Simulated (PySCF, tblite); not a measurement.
# C8H5OS2−: changes of charge

What do calculations give for the changes of charge of C8H5OS2− (`[S-]c1ccc(-c2cccs2)o1`)?

Programs: tblite 0.8.0 and PySCF 2.14.0, with routines of our own; each step states its level. All values are computed. Atoms count from 0.

## Step 1: The starting structure

16 atoms, charge -1, multiplicity 1; geometry from: start built from the parent or by distance geometry.

## Step 2: Optimising the geometry with GFN2-xTB

What the job is given:

```
{"job": {"kind": "relax", "xc": "GFN2-xTB", "basis": "xTB"}, "charge": -1, "multiplicity": 1}
S     -3.877700     0.624400     1.996100
C     -2.730300     0.252100     0.848700
C     -2.946000    -0.244100    -0.387300
C     -1.694300    -0.407600    -1.010800
C     -0.738900    -0.048200    -0.047200
C      0.689600    -0.037100    -0.160300
C      1.573100     0.369900     0.833500
C      2.951300     0.269600     0.461800
C      3.080000    -0.223000    -0.828800
S      1.544700    -0.536300    -1.546700
O     -1.392800     0.359000     1.075600
H     -3.943100    -0.434600    -0.822900
H     -1.512700    -0.787100    -1.969900
H      1.235500     0.713600     1.802400
H      3.769700     0.540100     1.090600
H      3.976700    -0.392800    -1.357800
```

On the command line:

```bash
> OMP_NUM_THREADS=1 python redox_run.py task.json out
```

One launch serves the whole session: the jobs run in the order shown.

Standard output:

```text
step      E/eV     max force
  0    -828.78070    2.823
  1    -828.93202    1.356
  2    -828.96892    0.295
  3    -828.97576    0.227
  4    -828.98349    0.204
  5    -828.98866    0.181
  6    -828.99160    0.157
  7    -828.99458    0.145
  8    -828.99758    0.139
  9    -828.99953    0.099
 10    -829.00021    0.062
 11    -829.00046    0.041
 12    -829.00066    0.039
 13    -829.00084    0.038
 14    -829.00095    0.028
 15    -829.00100    0.017
 16    -829.00102    0.010
 17    -829.00103    0.009
```

Step by step:

```
step  energy from step 0 (eV)  largest force (eV/Å)
   0                   0.0000                2.8232
   1                  -0.1513                1.3564
   2                  -0.1882                0.2955
   3                  -0.1951                0.2265
   4                  -0.2028                0.2044
   5                  -0.2080                0.1813
   6                  -0.2109                0.1566
   7                  -0.2139                0.1452
   8                  -0.2169                0.1394
   9                  -0.2188                0.0987
  10                  -0.2195                0.0618
  11                  -0.2198                0.0409
  12                  -0.2200                0.0390
  13                  -0.2201                0.0377
  14                  -0.2202                0.0277
  15                  -0.2203                0.0166
  16                  -0.2203                0.0105
  17                  -0.2203                0.0095
```

Distances of close pairs at the start and the end, largest changes first:

```
  bond  before (Å)  after (Å)  change (Å)
 C5–S9       1.704      1.751      +0.047
 C1–C2       1.349      1.396      +0.047
C2–H11       1.105      1.072      -0.032
 C7–C8       1.387      1.359      -0.028
 C6–C7       1.431      1.403      -0.028
C3–H12       1.047      1.075      +0.027
 C4–C5       1.433      1.409      -0.024
 C2–C3       1.408      1.389      -0.019
```

The final coordinates are the input of the step that follows.

## Step 3: Vibrational analysis with GFN2-xTB

What the job is given:

```
{"job": {"kind": "ir", "xc": "GFN2-xTB", "basis": "xTB"}, "charge": -1, "multiplicity": 1}
S     -3.817425     0.652326     2.054122
C     -2.719579     0.240610     0.862053
C     -2.937507    -0.249261    -0.427376
C     -1.687758    -0.428269    -1.007417
C     -0.741582    -0.046785    -0.069074
C      0.666451    -0.023135    -0.119798
C      1.563141     0.372707     0.851915
C      2.903684     0.262931     0.451614
C      3.054020    -0.212182    -0.813041
S      1.519606    -0.542090    -1.558108
O     -1.381290     0.362613     1.074670
H     -3.900960    -0.440963    -0.856947
H     -1.465252    -0.791074    -1.994367
H      1.239185     0.726298     1.813823
H      3.737065     0.528850     1.082677
H      3.953002    -0.394688    -1.367567
```

Standard output:

```text
mode    cm-1     km/mol
  1      60.5      5.32
  2      90.9      2.33
  3      93.4      0.01
  4     201.3      1.26
  5     231.9      2.35
  6     280.1      0.89
  7     329.4      3.83
  8     424.3      0.46
  9     435.1      0.03
 10     520.3      3.30
 11     529.5     16.76
 12     588.9      0.00
 13     607.5     11.89
 14     625.1      7.07
 15     661.5      7.13
 16     721.2      1.57
 17     758.0      7.79
 18     769.9     12.67
 19     819.6      1.82
 20     820.7     84.94
 21     836.1      0.67
 22     853.3      0.29
 23     926.4      4.65
 24     998.5     29.45
 25    1044.5     44.37
 26    1074.7      2.79
 27    1088.6      3.79
 28    1139.6     11.20
 29    1151.9      7.79
 30    1183.9      1.73
 31    1273.4      2.18
 32    1330.8    111.82
 33    1392.0     48.35
 34    1407.3    699.48
 35    1459.7     99.90
 36    1502.5     83.02
 37    1571.8    369.35
 38    3082.3     98.25
 39    3127.3     39.84
 40    3135.4     35.29
 41    3149.0     36.93
 42    3162.4     47.50
ZPE 271.916  H(298)-E 299.242  G(298)-E 179.460 kJ/mol  S 401.75 J/(mol K)
```

The strongest bands and the atoms that carry them (share of the mass-weighted mode):

```
cm⁻¹  km/mol                               atoms
 821    84.9           C8 44 %, S9 14 %, C5 12 %
1331   111.8           C7 21 %, C6 15 %, C4 10 %
1392    48.4           C1 32 %, C2 18 %, C6 15 %
1407   699.5           C2 47 %, C3 24 %, C1 14 %
1460    99.9  C6 20 %, C3 20 %, C7 20 %, C5 14 %
1502    83.0           C7 33 %, C8 25 %, C4 12 %
1572   369.4                    C4 38 %, C5 35 %
3082    98.2                            H14 91 %
```

## Step 4: Optimising the geometry at PBE0-D3(BJ)/def2-SVP

Settings changed since step 3:

```diff
@@ -1,2 +1,2 @@
-{"job": {"kind": "ir", "xc": "GFN2-xTB", "basis": "xTB"}, "charge": -1, "multiplicity": 1}
+{"job": {"xc": "PBE0", "basis": "def2-SVP", "d3": "d3bj", "grid": 1, "kind": "geom"}, "charge": -1, "multiplicity": 1}
 S     -3.817425     0.652326     2.054122
```

Standard output:

```text
step   0  E = -1178.27412732  max force = 0.015923
step   1  E = -1178.27710186  max force = 0.003597
step   2  E = -1178.27716393  max force = 0.000515
step   3  E = -1178.27716712  max force = 0.000156
optimisation converged
```

Wall time 2.5 min (1 thread of Intel Xeon at 2.70GHz, shared host); peak memory 0.8 GiB.

The steps of the relaxation:

```
step  energy from step 0 (eV)  largest force component (eV/Å)
   0                   0.0000                          0.8188
   1                  -0.0809                          0.1850
   2                  -0.0826                          0.0265
   3                  -0.0827                          0.0080
```

Close pairs (by a distance rule), those that changed most:

```
  bond  before (Å)  after (Å)  change (Å)
C1–O10       1.361      1.378      +0.017
C8–H15       1.072      1.088      +0.017
C3–H12       1.075      1.090      +0.016
 C2–C3       1.389      1.405      +0.015
C2–H11       1.072      1.087      +0.015
C6–H13       1.075      1.089      +0.015
 C6–C7       1.403      1.418      +0.015
C7–H14       1.079      1.093      +0.014
```

The final coordinates are the input of the step that follows.

```
                         at the end point                value
  point group (found at 0.08 Å tolerance)                   Cs
rotational constants (GHz, main isotopes)  2.624, 0.425, 0.366
```

## Step 5: Single point (C₈H₅OS₂−): wB97X-D3(BJ)/ma-def2-SVP

Geometry: PBE0-D3(BJ)/def2-SVP.

What the job is given:

```
{"job": {"kind": "sp", "xc": "wB97X", "basis": "ma-def2-SVP", "d3": "d3bj", "grid": 2}, "charge": -1, "multiplicity": 1}
S     -3.773588     0.700165     2.104998
C     -2.734918     0.251580     0.863283
C     -2.960162    -0.255718    -0.429922
C     -1.710528    -0.452110    -1.040770
C     -0.749271    -0.066804    -0.122815
C      0.672968    -0.035291    -0.149864
C      1.545611     0.370952     0.853897
C      2.909699     0.268434     0.480811
C      3.097552    -0.209024    -0.790929
S      1.577681    -0.541580    -1.556317
O     -1.369747     0.354773     1.017639
H     -3.947216    -0.446745    -0.843357
H     -1.507965    -0.832842    -2.042312
H      1.178403     0.725140     1.816499
H      3.738142     0.541654     1.138717
H      4.029516    -0.384700    -1.325024
```

Standard output:

```text
coarse grid: 16128 points
cycle   1  E = -1178.9202442466  dE =  2.612e+00  |g| = 6.058e-01  |ddm| = 1.377e+01
cycle   2  E = -1178.9794947345  dE = -5.925e-02  |g| = 5.219e-01  |ddm| = 1.029e+01
cycle   3  E = -1179.0360896509  dE = -5.659e-02  |g| = 8.528e-02  |ddm| = 3.174e+00
cycle   4  E = -1179.0378490813  dE = -1.759e-03  |g| = 4.157e-02  |ddm| = 1.066e+00
cycle   5  E = -1179.0383332421  dE = -4.842e-04  |g| = 1.242e-02  |ddm| = 4.599e-01
cycle   6  E = -1179.0383939194  dE = -6.068e-05  |g| = 4.513e-03  |ddm| = 1.570e-01
cycle   7  E = -1179.0384075787  dE = -1.366e-05  |g| = 1.755e-03  |ddm| = 4.995e-02
cycle   8  E = -1179.0384112297  dE = -3.651e-06  |g| = 1.075e-03  |ddm| = 2.888e-02
final grid: 151224 points
cycle   9  E = -1179.1715488405  dE = -2.311e-05  |g| = 6.629e-03  |ddm| = 3.034e-01
cycle  10  E = -1179.1715470017  dE =  1.839e-06  |g| = 7.682e-03  |ddm| = 4.137e-02
cycle  11  E = -1179.1715578273  dE = -1.083e-05  |g| = 6.038e-04  |ddm| = 3.877e-02
cycle  12  E = -1179.1715579382  dE = -1.109e-07  |g| = 2.300e-04  |ddm| = 4.914e-03
cycle  13  E = -1179.1715579792  dE = -4.096e-08  |g| = 9.578e-05  |ddm| = 3.653e-03
cycle  14  E = -1179.1715579878  dE = -8.666e-09  |g| = 5.171e-05  |ddm| = 1.629e-03
converged SCF energy = -1179.1715579878
```

Wall time 54 s (1 thread of Intel Xeon at 2.70GHz, shared host); peak memory 0.86 GiB.

## Step 6: Single point (C8H5OS2 radical): wB97X-D3(BJ)/ma-def2-SVP

Geometry: PBE0-D3(BJ)/def2-SVP, that of another charge or spin state.

Settings changed since step 5:

```diff
@@ -1,2 +1,2 @@
-{"job": {"kind": "sp", "xc": "wB97X", "basis": "ma-def2-SVP", "d3": "d3bj", "grid": 2}, "charge": -1, "multiplicity": 1}
+{"job": {"kind": "sp", "xc": "wB97X", "basis": "ma-def2-SVP", "d3": "d3bj", "grid": 2}, "charge": 0, "multiplicity": 2}
 S     -3.773588     0.700165     2.104998
```

Standard output:

```text
final grid: 151224 points
cycle   1  E = -1179.0762027022  dE = -2.302e-02  |g| = 1.132e-01  |ddm| = 3.056e+00
cycle   2  E = -1179.0805083177  dE = -4.306e-03  |g| = 8.875e-02  |ddm| = 7.712e-01
cycle   3  E = -1179.0850064708  dE = -4.498e-03  |g| = 2.285e-02  |ddm| = 4.322e-01
cycle   4  E = -1179.0855211108  dE = -5.146e-04  |g| = 9.767e-03  |ddm| = 1.016e-01
cycle   5  E = -1179.0859360466  dE = -4.149e-04  |g| = 6.377e-03  |ddm| = 1.227e-01
cycle   6  E = -1179.0860237826  dE = -8.774e-05  |g| = 3.002e-03  |ddm| = 3.192e-02
cycle   7  E = -1179.0860624938  dE = -3.871e-05  |g| = 1.660e-03  |ddm| = 3.378e-02
cycle   8  E = -1179.0860740318  dE = -1.154e-05  |g| = 8.654e-04  |ddm| = 1.957e-02
cycle   9  E = -1179.0860782207  dE = -4.189e-06  |g| = 5.298e-04  |ddm| = 8.233e-03
cycle  10  E = -1179.0860794088  dE = -1.188e-06  |g| = 3.769e-04  |ddm| = 4.513e-03
cycle  11  E = -1179.0860801642  dE = -7.554e-07  |g| = 2.418e-04  |ddm| = 4.602e-03
cycle  12  E = -1179.0860805078  dE = -3.436e-07  |g| = 1.630e-04  |ddm| = 1.886e-03
cycle  13  E = -1179.0860807130  dE = -2.053e-07  |g| = 7.098e-05  |ddm| = 1.943e-03
cycle  14  E = -1179.0860807428  dE = -2.977e-08  |g| = 3.218e-05  |ddm| = 1.637e-03
cycle  15  E = -1179.0860807467  dE = -3.855e-09  |g| = 1.935e-05  |ddm| = 4.122e-04
converged SCF energy = -1179.0860807467
```

Run time: 2.2 min. Hardware: 1 thread of Intel Xeon at 2.70GHz, shared host; peak memory 0.86 GiB.

## Step 7: Optimising the geometry with GFN2-xTB

This step treats C₈H₅OS₂ radical, labelled `S=C1[CH]C=C(c2cccs2)O1` (the label fixes atoms and charge, not where charge and spin sit).

What the job is given:

```
{"job": {"kind": "relax", "xc": "GFN2-xTB", "basis": "xTB"}, "charge": 0, "multiplicity": 2}
S     -3.757300     0.694000     2.099700
C     -2.745600     0.260200     0.840300
C     -2.942700    -0.263300    -0.426700
C     -1.713000    -0.437500    -1.061400
C     -0.752500    -0.070600    -0.111500
C      0.662000    -0.037000    -0.158600
C      1.546000     0.376800     0.842900
C      2.921100     0.277400     0.485800
C      3.106600    -0.215900    -0.792200
S      1.568300    -0.544300    -1.551000
O     -1.376700     0.350800     1.010800
H     -3.955700    -0.453500    -0.843500
H     -1.519100    -0.830500    -2.025700
H      1.185800     0.723200     1.807600
H      3.730700     0.558600     1.139200
H      4.023100    -0.382800    -1.304000
```

Standard output:

```text
step      E/eV     max force
  0    -821.45582    2.069
  1    -821.55043    0.638
  2    -821.57409    0.394
  3    -821.58785    0.312
  4    -821.59566    0.240
  5    -821.60056    0.194
  6    -821.60401    0.144
  7    -821.60646    0.119
  8    -821.60816    0.103
  9    -821.60919    0.064
 10    -821.60971    0.049
 11    -821.61003    0.054
 12    -821.61034    0.055
 13    -821.61068    0.057
 14    -821.61099    0.048
 15    -821.61119    0.032
 16    -821.61134    0.029
 17    -821.61146    0.029
 18    -821.61158    0.031
 19    -821.61171    0.039
 20    -821.61188    0.042
 21    -821.61211    0.050
 22    -821.61242    0.050
 23    -821.61275    0.040
 24    -821.61304    0.041
 25    -821.61325    0.035
 26    -821.61341    0.039
 27    -821.61355    0.032
 28    -821.61368    0.032
 29    -821.61379    0.023
 30    -821.61386    0.017
 31    -821.61390    0.013
 32    -821.61392    0.009
```

Relaxation path:

```
step  energy from step 0 (eV)  largest force (eV/Å)
   0                   0.0000                2.0692
   1                  -0.0946                0.6376
   2                  -0.1183                0.3940
   3                  -0.1320                0.3123
   4                  -0.1398                0.2396
   5                  -0.1447                0.1942
   6                  -0.1482                0.1439
   7                  -0.1506                0.1191
   8                  -0.1523                0.1033
   9                  -0.1534                0.0637
  10                  -0.1539                0.0492
  11                  -0.1542                0.0542
  12                  -0.1545                0.0550
  13                  -0.1549                0.0568
  14                  -0.1552                0.0478
  15                  -0.1554                0.0322
  16                  -0.1555                0.0288
  17                  -0.1556                0.0292
  18                  -0.1558                0.0314
  19                  -0.1559                0.0388
  20                  -0.1561                0.0417
  21                  -0.1563                0.0502
  22                  -0.1566                0.0500
  23                  -0.1569                0.0395
  24                  -0.1572                0.0412
  25                  -0.1574                0.0353
  26                  -0.1576                0.0385
  27                  -0.1577                0.0323
  28                  -0.1579                0.0323
  29                  -0.1580                0.0234
  30                  -0.1580                0.0172
  31                  -0.1581                0.0130
  32                  -0.1581                0.0095
```

Close pairs (by a distance rule), those that changed most:

```
  bond  before (Å)  after (Å)  change (Å)
C2–H11       1.112      1.071      -0.041
 C8–S9       1.746      1.714      -0.032
C1–O10       1.382      1.358      -0.025
 C6–C7       1.424      1.400      -0.024
 C1–C2       1.385      1.403      +0.018
 C5–C6       1.398      1.380      -0.018
 C7–C8       1.382      1.364      -0.018
C3–H12       1.059      1.072      +0.012
```

The end geometry stands in the next job.

(Part 1 of 4 ends here.)
